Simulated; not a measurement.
# MoW4: one candidate of a structure search, part 2 of 4

Where does this trial cell of MoW4 go when cell and atoms are let free?

DFT PBE, scalar-relativistic, plane waves, PAW.

### Step 3. A loose first relaxation

The input, input.yaml:

```yaml
crystal:
  lattice:
    - [1.45600193, 0.84062311, 11.88820598]
    - [-1.45600193, 0.84062311, 11.88820598]
    - [0.0, -1.68124621, 11.88820598]
  atoms:
    - { symbol: Mo, position: [0.0, 0.0, 0.0] }
    - { symbol: W, position: [0.2, 0.2, 0.2] }
    - { symbol: W, position: [0.8, 0.8, 0.8] }
    - { symbol: W, position: [0.4, 0.4, 0.4] }
    - { symbol: W, position: [0.6, 0.6, 0.6] }
basis:
  ecutwfc: 420
kpoints:
  mp_grid: { grid: [6, 6, 6] }
hamiltonian:
  xc: pbe
scf:
  occupations: { method: gaussian, width: 0.1 }
  lower_state_search: "off"
output:
  forces: true
  stress: true
  eigenvalues: true
relax:
  adjacent_minimum: "off"
  f_tol: 0.04
  max_steps: 70
  cell: { stress_tol: 0.4 }
```

Launch:

```
$ dft run input.yaml --threads 1 --pin off --max-ram 2560MiB --backend cpu --events-out ev --progress --plain --runs-dir out
```

Standard output:

```text
Warning: RAYON_NUM_THREADS=1 ignored (pool sized by the plan → 1); use --threads N
basis.fft_grid_basis auto: the FFT boxes are laid along the combinations [[1, 0, -1], [0, 1, -1], [0, 0, 1]] of the cell's own vectors, 2.912, 2.912 and 12.006 Å long. The dense box has 20×20×81 points. Along the cell's own vectors, as sized, it would have 81×81×81, 16.40 times as many. Of the 12 symmetry operations that the crystal satisfies within crystal.symmetry.tolerance (time reversal apart; of a slab, those that keep its plane) the dense box along the cell's own vectors carries 12, and the one as laid loses 8 of those. basis.fft_grid_basis: typed keeps the cell's own vectors: state it where this run's energies or levels are differenced outside the engine with another run's, or held beside a run that keeps those vectors.
Engine: dft, x86_64-unknown-linux-gnu
Pseudopotentials: kind: paw
Pseudopotential: Mo, paw, valence charge 14, recommended cutoff 420 eV (normal), Mo.paw
Pseudopotential: W, paw, valence charge 14, recommended cutoff 420 eV (normal), W.paw
Functional definition: PBE
  parameter kappa = 0.804
  parameter beta = 0.06672455060314922
  exchange = pbe_x(kappa = kappa, mu = beta*pi^2/3)
  correlation = pbe_c(beta = beta)
Crystal: 5 atoms, lattice volume = 87.303 Å³
Basis set: ecut = 420 eV, 1683 PW (Γ), FFT grids on a1−a3, a2−a3, a3, exchange–correlation on 40×40×162 points (8 copies of the dense FFT grid, shifted against one another)
Bands: 42, of which v1, the nominal top of the filled ones, is band 35 counted from 1 (34 counted from 0)
Symmetry: 12 space group operations
Space group: R-3m (ITA 166), of the structure as read, at distance tolerance 4.4e-5 Å
k-points: 32 of 216
Non-local potential: Mo, projectors of the file, l = 0: 3, l = 1: 2, l = 2: 2, l = 3: 1
Non-local potential: W, projectors of the file, l = 0: 3, l = 1: 2, l = 2: 2, l = 3: 1
PAW form: soft (Blöchl's): semilocal exchange-correlation on the pseudo side does not see the compensation charge
PAW one-centre angular grid: Mo, 590 points (default); XC on 64 Gauss nodes
PAW one-centre angular grid: W, 590 points (default); XC on 64 Gauss nodes
Initial density: superposition of atomic densities (neutral atoms: chi_scale 0, normalization atom), corrected by the library's trained network
Initial wavefunctions: pseudopotential atomic-orbital guess
Functional: x = pbe(κ = 0.804, μ = 0.2195149727645171), c = pbe(β = 0.06672455060314922)
SCF iter   1: F=—  HF=-46492.670845 eV  |F-HF|=—  |Δ(HF+E_count)|=         —  Δρ=1.48e-2  dr2=3.12e0  ethr=1.77e-3  ⟨swp⟩=4.1  Hψ=4973  notcnv=0
preconditioner: auto → Kerker (q_TF=auto, 2.630 Å⁻¹)  [metal: Δε(μ)=0.002 eV  Ē_g=4.065 eV  σ=0.100 eV  W_gap=0.01  n_scr=26 (ndim 8)  ℏωp=21.8 eV  f_vac=0.000  D(μ)=7.64/eV (n_scr^D=86)]
SCF iter   2: F=—  HF=-46492.625319 eV  |F-HF|=—  |Δ(HF+E_count)|=   4.55e-2  Δρ=7.16e-3  dr2=7.62e-1  ethr=1.77e-3  ⟨swp⟩=1.0  Hψ=1600  notcnv=0
SCF iter   3: F=—  HF=-46492.610383 eV  |F-HF|=—  |Δ(HF+E_count)|=   1.49e-2  Δρ=7.67e-4  dr2=1.84e-3  ethr=1.09e-3  ⟨swp⟩=1.0  Hψ=1311  notcnv=0
SCF iter   4: F=—  HF=-46492.610256 eV  |F-HF|=—  |Δ(HF+E_count)|=   1.27e-4  Δρ=1.80e-4  dr2=7.99e-5  ethr=2.63e-6  ⟨swp⟩=1.3  Hψ=1326  notcnv=0
SCF iter   5: F=—  HF=-46492.610275 eV  |F-HF|=—  |Δ(HF+E_count)|=   1.89e-5  Δρ=4.89e-5  dr2=3.42e-6  ethr=1.14e-7  ⟨swp⟩=2.1  Hψ=1635  notcnv=0  defer=1
SCF iter   6: F=—  HF=-46492.610275 eV  |F-HF|=—  |Δ(HF+E_count)|=   3.41e-7  Δρ=1.01e-5  dr2=1.10e-7  ethr=4.89e-9  ⟨swp⟩=2.2  Hψ=1898  notcnv=0  defer=1
SCF iter   7: F=-46492.610275 eV  HF=-46492.610275 eV  |F-HF|=1.50e-9  |Δ(HF+E_count)|=   1.67e-8  Δρ=2.05e-6  dr2=4.06e-9  ethr=1.43e-10  ⟨swp⟩=7.6  Hψ=4756  notcnv=0
SCF 1 converged in 7 iterations: F = -46492.610275 eV  dr2 = 4.06e-9
relax step   1: F+E_penalty+E_count = -46492.61027500 eV  Δ(F+E_penalty+E_count) = +0.000e0 eV  max|allowed force component| = 1.456e-1 eV/Å  Δτ_max = 0.0000 Å  P = -15.681 GPa  Ω = 87.303 Å³  (7 SCF iters, dr2 threshold 1.00e-7 eV, accepted)
Crystal: 5 atoms, lattice volume = 75.516 Å³
Basis set: ecut = 420 eV, 1489 PW (Γ), FFT grids on a1−a3, a2−a3, a3, exchange–correlation on 40×40×162 points (8 copies of the dense FFT grid, shifted against one another)
Initial density: handed on by an earlier stage of this run
Initial wavefunctions: those handed on with the density
SCF iter   1: F=—  HF=-46492.516602 eV  |F-HF|=—  |Δ(HF+E_count)|=         —  Δρ=1.57e-2  dr2=3.51e0  ethr=3.10e-3  ⟨swp⟩=10.3  Hψ=6055  notcnv=0
preconditioner: auto → Kerker (q_TF=auto, 2.694 Å⁻¹)  [metal: Δε(μ)=0.062 eV  Ē_g=4.770 eV  σ=0.100 eV  W_gap=0.33  n_scr=20 (ndim 8)  ℏωp=23.4 eV  f_vac=0.000  D(μ)=4.99/eV (n_scr^D=60)]
SCF iter   2: F=—  HF=-46492.461704 eV  |F-HF|=—  |Δ(HF+E_count)|=   5.49e-2  Δρ=7.87e-3  dr2=9.46e-1  ethr=3.10e-3  ⟨swp⟩=1.0  Hψ=1600  notcnv=0
SCF iter   3: F=—  HF=-46492.441798 eV  |F-HF|=—  |Δ(HF+E_count)|=   1.99e-2  Δρ=1.16e-3  dr2=1.59e-3  ethr=1.35e-3  ⟨swp⟩=1.0  Hψ=1306  notcnv=0  defer=1
SCF iter   4: F=—  HF=-46492.441684 eV  |F-HF|=—  |Δ(HF+E_count)|=   1.14e-4  Δρ=2.65e-4  dr2=5.72e-4  ethr=2.28e-6  ⟨swp⟩=2.1  Hψ=1803  notcnv=0  defer=1
SCF iter   5: F=—  HF=-46492.441661 eV  |F-HF|=—  |Δ(HF+E_count)|=   2.30e-5  Δρ=6.76e-5  dr2=9.92e-6  ethr=8.17e-7  ⟨swp⟩=1.0  Hψ=1305  notcnv=0  defer=1
SCF iter   6: F=—  HF=-46492.441660 eV  |F-HF|=—  |Δ(HF+E_count)|=   1.18e-6  Δρ=1.85e-5  dr2=5.38e-7  ethr=7.14e-10  ⟨swp⟩=11.0  Hψ=6366  notcnv=0
SCF iter   7: F=-46492.441660 eV  HF=-46492.441660 eV  |F-HF|=4.20e-8  |Δ(HF+E_count)|=   6.83e-8  Δρ=4.00e-6  dr2=4.67e-8  ethr=7.14e-10  ⟨swp⟩=4.0  Hψ=3911  notcnv=0
the search or the solves at the SCF's close seem to have found levels that the self-consistency loop had missed (the run counts 1). By its estimate they hold under 1e-12 electrons; where the run keeps them, the occupations were computed again with them
SCF 2 converged in 7 iterations: F = -46492.441660 eV  dr2 = 4.67e-8
relax step   2: F+E_penalty+E_count = -46492.44166008 eV  Δ(F+E_penalty+E_count) = +1.686e-1 eV  max|allowed force component| = 1.831e-1 eV/Å  Δτ_max = 0.0187 Å  P = +25.661 GPa  Ω = 75.516 Å³  energy of the carried Pulay correction = +4.203e-3 eV  (7 SCF iters, dr2 threshold 5.00e-7 eV, rejected (line search))
Crystal: 5 atoms, lattice volume = 82.392 Å³
Basis set: ecut = 420 eV, 1617 PW (Γ), FFT grids on a1−a3, a2−a3, a3, exchange–correlation on 40×40×162 points (8 copies of the dense FFT grid, shifted against one another)
iter 1 solved again at ethr=1.80e-3 eV; its pass at ethr=3.10e-3 eV (dr2=1.26e0 eV) is discarded
SCF iter   1: F=—  HF=-46492.925169 eV  |F-HF|=—  |Δ(HF+E_count)|=         —  Δρ=8.94e-3  dr2=1.26e0  ethr=1.80e-3  ⟨swp⟩=1.0  Hψ=6668  notcnv=0
preconditioner: auto → Kerker (q_TF=auto, 2.655 Å⁻¹)  [metal: Δε(μ)=0.015 eV  Ē_g=4.364 eV  σ=0.100 eV  W_gap=0.08  n_scr=26 (ndim 8)  ℏωp=22.4 eV  f_vac=0.000  D(μ)=7.72/eV (n_scr^D=86)]
SCF iter   2: F=—  HF=-46492.907620 eV  |F-HF|=—  |Δ(HF+E_count)|=   1.75e-2  Δρ=4.50e-3  dr2=3.36e-1  ethr=1.80e-3  ⟨swp⟩=1.0  Hψ=1344  notcnv=0
SCF iter   3: F=—  HF=-46492.900835 eV  |F-HF|=—  |Δ(HF+E_count)|=   6.79e-3  Δρ=5.38e-4  dr2=6.66e-4  ethr=4.80e-4  ⟨swp⟩=1.0  Hψ=1344  notcnv=0
SCF iter   4: F=—  HF=-46492.900853 eV  |F-HF|=—  |Δ(HF+E_count)|=   1.83e-5  Δρ=1.38e-4  dr2=3.71e-5  ethr=9.52e-7  ⟨swp⟩=2.1  Hψ=1739  notcnv=0
SCF iter   5: F=—  HF=-46492.900860 eV  |F-HF|=—  |Δ(HF+E_count)|=   6.91e-6  Δρ=3.56e-5  dr2=1.11e-6  ethr=5.30e-8  ⟨swp⟩=1.4  Hψ=1393  notcnv=0
SCF iter   6: F=—  HF=-46492.900861 eV  |F-HF|=—  |Δ(HF+E_count)|=   1.34e-6  Δρ=6.84e-6  dr2=4.07e-8  ethr=1.58e-9  ⟨swp⟩=2.0  Hψ=1844  notcnv=0
SCF iter   7: F=—  HF=-46492.900861 eV  |F-HF|=—  |Δ(HF+E_count)|=   3.62e-9  Δρ=1.55e-6  dr2=4.54e-9  ethr=4.57e-12  ⟨swp⟩=8.7  Hψ=5881  notcnv=0
SCF iter   8: F=-46492.900861 eV  HF=-46492.900861 eV  |F-HF|=2.91e-11  |Δ(HF+E_count)|=  1.16e-10  Δρ=2.36e-7  dr2=4.37e-11  ethr=4.57e-12  ⟨swp⟩=3.6  Hψ=3705  notcnv=0
SCF 3 converged in 8 iterations: F = -46492.900861 eV  dr2 = 4.37e-11
relax step   3: F+E_penalty+E_count = -46492.90086130 eV  Δ(F+E_penalty+E_count) = -2.906e-1 eV  max|allowed force component| = 1.025e-1 eV/Å  Δτ_max = 0.0189 Å  P = -2.090 GPa  Ω = 82.392 Å³  energy of the carried Pulay correction = +1.680e-3 eV  (8 SCF iters, accepted)
[... from here on, the SCF cycles and remarks between the steps are left out ...]
relax step   4: F+E_penalty+E_count = -46492.90915783 eV  Δ(F+E_penalty+E_count) = -8.297e-3 eV  max|allowed force component| = 4.155e-2 eV/Å  Δτ_max = 0.0115 Å  P = +0.406 GPa  Ω = 81.629 Å³  energy of the carried Pulay correction = +1.950e-3 eV  (6 SCF iters, dr2 threshold 5.00e-7 eV, accepted)
relax step   5: F+E_penalty+E_count = -46492.91760440 eV  Δ(F+E_penalty+E_count) = -8.447e-3 eV  max|allowed force component| = 2.847e-2 eV/Å  Δτ_max = 0.0112 Å  P = +1.173 GPa  Ω = 81.416 Å³  energy of the carried Pulay correction = +2.026e-3 eV  (6 SCF iters, dr2 threshold 5.00e-7 eV, accepted)
relax step   6: F+E_penalty+E_count = -46492.94421241 eV  Δ(F+E_penalty+E_count) = -2.661e-2 eV  max|allowed force component| = 1.323e-1 eV/Å  Δτ_max = 0.0103 Å  P = +2.111 GPa  Ω = 81.184 Å³  energy of the carried Pulay correction = +2.108e-3 eV  (6 SCF iters, dr2 threshold 5.00e-7 eV, accepted)
relax step   7: F+E_penalty+E_count = -46493.07007443 eV  Δ(F+E_penalty+E_count) = -1.259e-1 eV  max|allowed force component| = 3.974e-1 eV/Å  Δτ_max = 0.0057 Å  P = +2.200 GPa  Ω = 81.206 Å³  energy of the carried Pulay correction = +2.101e-3 eV  (6 SCF iters, dr2 threshold 5.00e-7 eV, accepted)
relax step   8: F+E_penalty+E_count = -46493.14853296 eV  Δ(F+E_penalty+E_count) = -7.846e-2 eV  max|allowed force component| = 2.838e-1 eV/Å  Δτ_max = 0.0126 Å  P = +2.881 GPa  Ω = 81.049 Å³  energy of the carried Pulay correction = +2.157e-3 eV  (6 SCF iters, dr2 threshold 5.00e-7 eV, accepted)
relax step   9: F+E_penalty+E_count = -46493.20179027 eV  Δ(F+E_penalty+E_count) = -5.326e-2 eV  max|allowed force component| = 4.758e-1 eV/Å  Δτ_max = 0.0481 Å  P = +5.377 GPa  Ω = 81.078 Å³  energy of the carried Pulay correction = +2.146e-3 eV  (6 SCF iters, dr2 threshold 5.00e-7 eV, accepted)
relax step  10: F+E_penalty+E_count = -46492.95339670 eV  Δ(F+E_penalty+E_count) = +2.484e-1 eV  max|allowed force component| = 3.476e-1 eV/Å  Δτ_max = 0.0331 Å  P = -15.365 GPa  Ω = 87.810 Å³  energy of the carried Pulay correction = -1.680e-4 eV  (6 SCF iters, dr2 threshold 5.00e-7 eV, rejected (line search))
relax step  11: F+E_penalty+E_count = -46493.27230922 eV  Δ(F+E_penalty+E_count) = -7.052e-2 eV  max|allowed force component| = 7.392e-2 eV/Å  Δτ_max = 0.0134 Å  P = +0.998 GPa  Ω = 81.931 Å³  energy of the carried Pulay correction = +1.843e-3 eV  (7 SCF iters, accepted)
relax step  12: F+E_penalty+E_count = -46493.27645440 eV  Δ(F+E_penalty+E_count) = -4.145e-3 eV  max|allowed force component| = 6.299e-2 eV/Å  Δτ_max = 0.0080 Å  P = -0.112 GPa  Ω = 82.313 Å³  energy of the carried Pulay correction = +1.708e-3 eV  (6 SCF iters, dr2 threshold 5.00e-7 eV, accepted)
relax step  13: F+E_penalty+E_count = -46493.27684235 eV  Δ(F+E_penalty+E_count) = -3.879e-4 eV  max|allowed force component| = 3.960e-2 eV/Å  Δτ_max = 0.0020 Å  P = +0.027 GPa  Ω = 82.285 Å³  energy of the carried Pulay correction = +1.718e-3 eV  (6 SCF iters, dr2 threshold 2.48e-7 eV, accepted)
Basis set: ecut = 420 eV, 1565 PW (Γ), FFT grids on a1−a3, a2−a3, a3, exchange–correlation on 48×48×144 points (8 copies of the dense FFT grid, shifted against one another)
Initial wavefunctions: pseudopotential atomic-orbital guess (no wavefunctions were taken with the density)
iter 1 solved again at ethr=1.48e-8 eV; its pass at ethr=3.10e-3 eV (dr2=1.04e-5 eV) is discarded
SCF iter   1: F=—  HF=-46493.275982 eV  |F-HF|=—  |Δ(HF+E_count)|=         —  Δρ=2.51e-4  dr2=4.97e-6  ethr=1.48e-8  ⟨swp⟩=3.6  Hψ=9039  notcnv=0
preconditioner: auto → Kerker (q_TF=auto, 2.656 Å⁻¹)  [metal: Δε(μ)=0.018 eV  Ē_g=4.546 eV  σ=0.100 eV  W_gap=0.10  n_scr=32 (ndim 8)  ℏωp=22.4 eV  f_vac=0.000  D(μ)=3.49/eV (n_scr^D=32)]
SCF iter   2: F=—  HF=-46493.276017 eV  |F-HF|=—  |Δ(HF+E_count)|=   3.48e-5  Δρ=1.31e-4  dr2=1.34e-6  ethr=7.10e-9  ⟨swp⟩=1.0  Hψ=1344  notcnv=0
SCF iter   3: F=—  HF=-46493.276024 eV  |F-HF|=—  |Δ(HF+E_count)|=   6.96e-6  Δρ=5.45e-6  dr2=6.83e-9  ethr=1.92e-9  ⟨swp⟩=3.0  Hψ=2618  notcnv=0
iter 4 did not close the SCF: its close was put off for the readings that it lacked (scf_convergence_deferred on its scf_iter line)
SCF iter   4: F=-46493.276024 eV  HF=-46493.276024 eV  |F-HF|=8.00e-11  |Δ(HF+E_count)|=   2.47e-9  Δρ=4.88e-7  dr2=7.28e-11  ethr=9.76e-12  ⟨swp⟩=2.0  Hψ=1804  notcnv=0
iter 5 did not close the SCF: its close was put off for the readings that it lacked (scf_convergence_deferred on its scf_iter line)
SCF iter   5: F=-46493.276024 eV  HF=-46493.276024 eV  |F-HF|=1.46e-11  |Δ(HF+E_count)|=  6.55e-11  Δρ=7.41e-8  dr2=2.94e-12  ethr=1.00e-12  ⟨swp⟩=1.0  Hψ=1344  notcnv=0
iter 6 did not close the SCF: its close was put off for the readings that it lacked (scf_convergence_deferred on its scf_iter line)
SCF iter   6: F=-46493.276024 eV  HF=-46493.276024 eV  |F-HF|=0.00e0  |Δ(HF+E_count)|=    0.00e0  Δρ=1.56e-8  dr2=2.06e-13  ethr=1.00e-12  ⟨swp⟩=1.0  Hψ=1344  notcnv=0
iter 7 did not close the SCF: its close was put off for the readings that it lacked (scf_convergence_deferred on its scf_iter line)
SCF iter   7: F=-46493.276024 eV  HF=-46493.276024 eV  |F-HF|=0.00e0  |Δ(HF+E_count)|=  1.46e-11  Δρ=3.56e-9  dr2=1.13e-14  ethr=1.00e-12  ⟨swp⟩=1.0  Hψ=1344  notcnv=0
SCF iter   8: F=-46493.276024 eV  HF=-46493.276024 eV  |F-HF|=7.28e-12  |Δ(HF+E_count)|=  7.28e-12  Δρ=1.10e-9  dr2=2.17e-15  ethr=1.00e-12  ⟨swp⟩=1.0  Hψ=2816  notcnv=0
SCF 14 converged in 8 iterations: F = -46493.276024 eV  dr2 = 2.17e-15
relax step  14: F+E_penalty+E_count = -46493.27602355 eV  Δ(F+E_penalty+E_count) = +8.188e-4 eV  max|allowed force component| = 3.963e-2 eV/Å  Δτ_max = 0.0000 Å  P = +0.023 GPa  Ω = 82.285 Å³  stress off target by 2.81e-2 GPa  SCF on the basis re-selected at this cell (its energy is not comparable with the rows above)  (8 SCF iters)
basis re-selected at this cell: Δ(F+E_penalty+E_count) = +8.188e-4 eV, ΔP = -0.004 GPa vs the last step (what re-selecting the basis moved, of the pressure what is left beyond the Pulay correction that the steps carried, after the strain that the cell walked since its last selection, with what the two solves' SCF thresholds leave and, on support functions, any second-order correction that the steps lacked; it is no measure of the basis error at this ecutwfc). The dense FFT grid was sized anew with the basis: this SCF ran on 24×24×72 points, the steps before it on 20×20×81, so part of this shift can come from that change (see relax.cell in the input reference). This SCF's stress stands 2.81e-2 GPa from its target on what of the cell is left free (relax.cell.stress_tol is 4.00e-1 GPa) and its largest allowed force component is 3.96e-2 eV/Å (relax.f_tol is 4.00e-2 eV/Å): within both
SCF converged after 8 iterations
Free energy (F): -46493.276024 eV
Harris-Foulkes:  -46493.276024 eV  (|F-HF|=7.28e-12)
Internal energy: -46493.258598 eV  (E = F + TS)
E sigma→0 (E₀):  -46493.267311 eV
Entropy (-TS):   -0.017426 eV (-3.485 meV/atom)
Fermi energy:    21.143351 eV
--- Per-component energies (eV) ---
  E_band       = -442.594665
  E_kinetic    = 2237.756871
  E_local      = -3367.661059  (includes V_loc(G=0)·N_el)
  E_nonlocal   = 146.852232
  E_hartree    = 1182.927954
  E_xc         = -1249.280927
  E_vxc        = -1181.657016  (∫ρ·V_xc dr)
  E_paw        = -37451.263551  (= ΣΔE_a)
  E_vpaw       = -643.741397  (= ΣTr[D̂ρ^β])
  E_aug_tail   = -0.000206  (compensation charges beyond the density's cutoff)
  E_ewald      = -7992.589911
  E_smearing   = -0.017426  (= −TS)
  E_closure    = -0.000000  (closes the sum)
  Σ components = -46493.276024   (vs F -46493.276024, Δ=0.00e0)
--- Forces (eV/Å), atoms counted from 1 ---
  atom   1  Mo     0.00000000    -0.00000000    -0.00000000
  atom   2  W      0.00000000     0.00000000     0.03963381
  atom   3  W      0.00000000    -0.00000000    -0.03963381
  atom   4  W      0.00000000     0.00000000     0.02273121
  atom   5  W     -0.00000000    -0.00000000    -0.02273121
  max |Σ_I F_I| component: 2.43e-17 eV/Å
--- Stress (GPa, compression-positive) ---
        0.028124       0.000000       0.000000
        0.000000       0.028124      -0.000000
        0.000000      -0.000000       0.012870
  P = ⅓ Tr σ = 0.0230 GPa (0.230 kbar)
--- Band table (eV; the first three rows and the last of 32) ---
  k-point 0: bands = ["-52.7139", "-52.6934", "-52.6245", "-52.5540", "-39.6747", "-17.5083", "-17.2372", "-16.7499", "-16.7499", "-16.7323", "-16.7012", "-16.7012", "-16.6000", "-16.6000", "-16.4974", "-16.4974", "-16.3466", "-13.7109", "-13.4561", "-13.4561", "12.2411", "13.9188", "14.5137", "15.5628", "16.0861", "19.2199", "19.2199", "19.6537", "19.6537", "19.7235", "19.7235", "20.3756", "20.3808", "20.4307", "20.4307", "20.5156", "20.5156", "21.9793", "22.0915", "22.1773", "22.3287", "22.3287"]
  k-point 1: bands = ["-52.6975", "-52.6814", "-52.6168", "-52.5527", "-39.6558", "-17.4458", "-17.2375", "-16.9484", "-16.8765", "-16.8054", "-16.7480", "-16.7398", "-16.7267", "-16.6290", "-16.5340", "-16.5096", "-16.3457", "-13.7004", "-13.5974", "-13.4902", "13.1627", "14.6094", "15.2607", "16.2993", "16.7713", "18.5059", "18.7384", "18.9105", "19.0549", "19.1115", "19.5481", "20.2497", "20.2590", "20.5553", "20.6470", "20.7175", "20.8379", "21.3610", "21.5762", "21.8173", "22.1322", "22.4413"]
  k-point 2: bands = ["-52.6627", "-52.6565", "-52.6003", "-52.5542", "-39.6179", "-17.3853", "-17.3483", "-17.1809", "-17.1502", "-16.9599", "-16.9040", "-16.8223", "-16.7749", "-16.6824", "-16.5868", "-16.5430", "-16.4228", "-13.8697", "-13.6830", "-13.5576", "15.1626", "15.5198", "16.0026", "16.3814", "17.1607", "17.6312", "17.9683", "18.5888", "18.7166", "19.3847", "19.4067", "19.5952", "20.1710", "20.9128", "20.9894", "21.1902", "21.3426", "21.7082", "22.5997", "23.2091", "23.4956", "23.6129"]
  k-point 31: bands = ["-52.7137", "-52.6936", "-52.6244", "-52.5540", "-39.6747", "-17.5297", "-17.1792", "-16.7945", "-16.7511", "-16.7511", "-16.6988", "-16.6988", "-16.6018", "-16.6018", "-16.4969", "-16.4969", "-16.3203", "-13.7115", "-13.4561", "-13.4561", "12.5112", "13.1242", "15.2753", "15.4377", "16.1174", "19.4415", "19.4415", "19.5548", "19.5548", "19.6597", "19.6597", "20.2848", "20.2848", "20.3225", "20.3469", "20.3469", "20.3788", "21.4124", "21.4993", "22.9588", "22.9588", "23.2975"]
--- Relaxed structure (13 steps of the walk, 11 accepted, 1 SCFs on fresh bases) ---
  F+E_penalty+E_count = -46493.27602355 eV   max|allowed force component| = 3.963e-2 eV/Å   (the final SCF, on the basis selected at the relaxed cell)
  cell:  # Å, volume = 82.2846 Å³
    - [1.4982726868158873, 0.865028140536084, 10.581475210353332]
    - [-1.4982726868158873, 0.865028140536084, 10.581475210353332]
    - [-4.102377239442293e-33, -1.730056276621766, 10.581475210717151]
  atoms:
    - { symbol: Mo, position: [-2.431995049026257e-20, -2.4319950490262376e-20, -2.4319950106140096e-20] }
    - { symbol: W, position: [0.20003354570531812, 0.20003354570531812, 0.20003354570531812] }
    - { symbol: W, position: [0.7999664542946822, 0.7999664542946822, 0.799966454294682] }
    - { symbol: W, position: [0.3996282151291319, 0.3996282151291319, 0.3996282151291319] }
    - { symbol: W, position: [0.6003717848708685, 0.6003717848708685, 0.6003717848708685] }
```

It took 1.7 min on 1 thread of AMD EPYC 7R43 (Zen 3), shared host; peak memory 0.48 GiB.

Relaxation path:

| step | energy from step 1 (eV/cell) | largest force component (eV/Å) | pressure (GPa) | volume (Å³) |
| --- | --- | --- | --- | --- |
| 1 | 0.0000 | 0.1456 | -15.68 | 87.30 |
| 2 | 0.1686 | 0.1831 | 25.66 | 75.52 |
| 3 | -0.2906 | 0.1025 | -2.09 | 82.39 |
| 4 | -0.2989 | 0.0415 | 0.41 | 81.63 |
| 5 | -0.3073 | 0.0285 | 1.17 | 81.42 |
| 6 | -0.3339 | 0.1323 | 2.11 | 81.18 |
| 7 | -0.4598 | 0.3974 | 2.20 | 81.21 |
| 8 | -0.5383 | 0.2838 | 2.88 | 81.05 |
| 9 | -0.5915 | 0.4758 | 5.38 | 81.08 |
| 10 | -0.3431 | 0.3476 | -15.37 | 87.81 |
| 11 | -0.6620 | 0.0739 | 1.00 | 81.93 |
| 12 | -0.6662 | 0.0630 | -0.11 | 82.31 |
| 13 | -0.6666 | 0.0396 | 0.03 | 82.28 |
| 14 | -0.6657 | 0.0396 | 0.02 | 82.28 |

Step 1 is the start. Step 14 repeats the geometry before it on a plane-wave basis chosen anew for that cell, so its energy need not be comparable with the rows above. Steps 2, 10 were tried and not accepted.

Lengths and angles in the start's conventional setting:

|  | before | after | change |
| --- | --- | --- | --- |
| a (Å) | 2.912 | 2.997 | +2.9 % |
| b (Å) | 2.912 | 2.997 | +2.9 % |
| c (Å) | 35.665 | 31.744 | -11.0 % |
| volume (Å³/atom) | 17.46 | 16.46 | -5.7 % |
| shortest distance (Å) | 2.912 | 2.724 | -6.4 % |
| space group (0.01 Å) | R-3m | R-3m | same |

Forces and stress were held to the start's 12 operations: a distortion of lower symmetry was not tested.

[end of part 2 of 4]
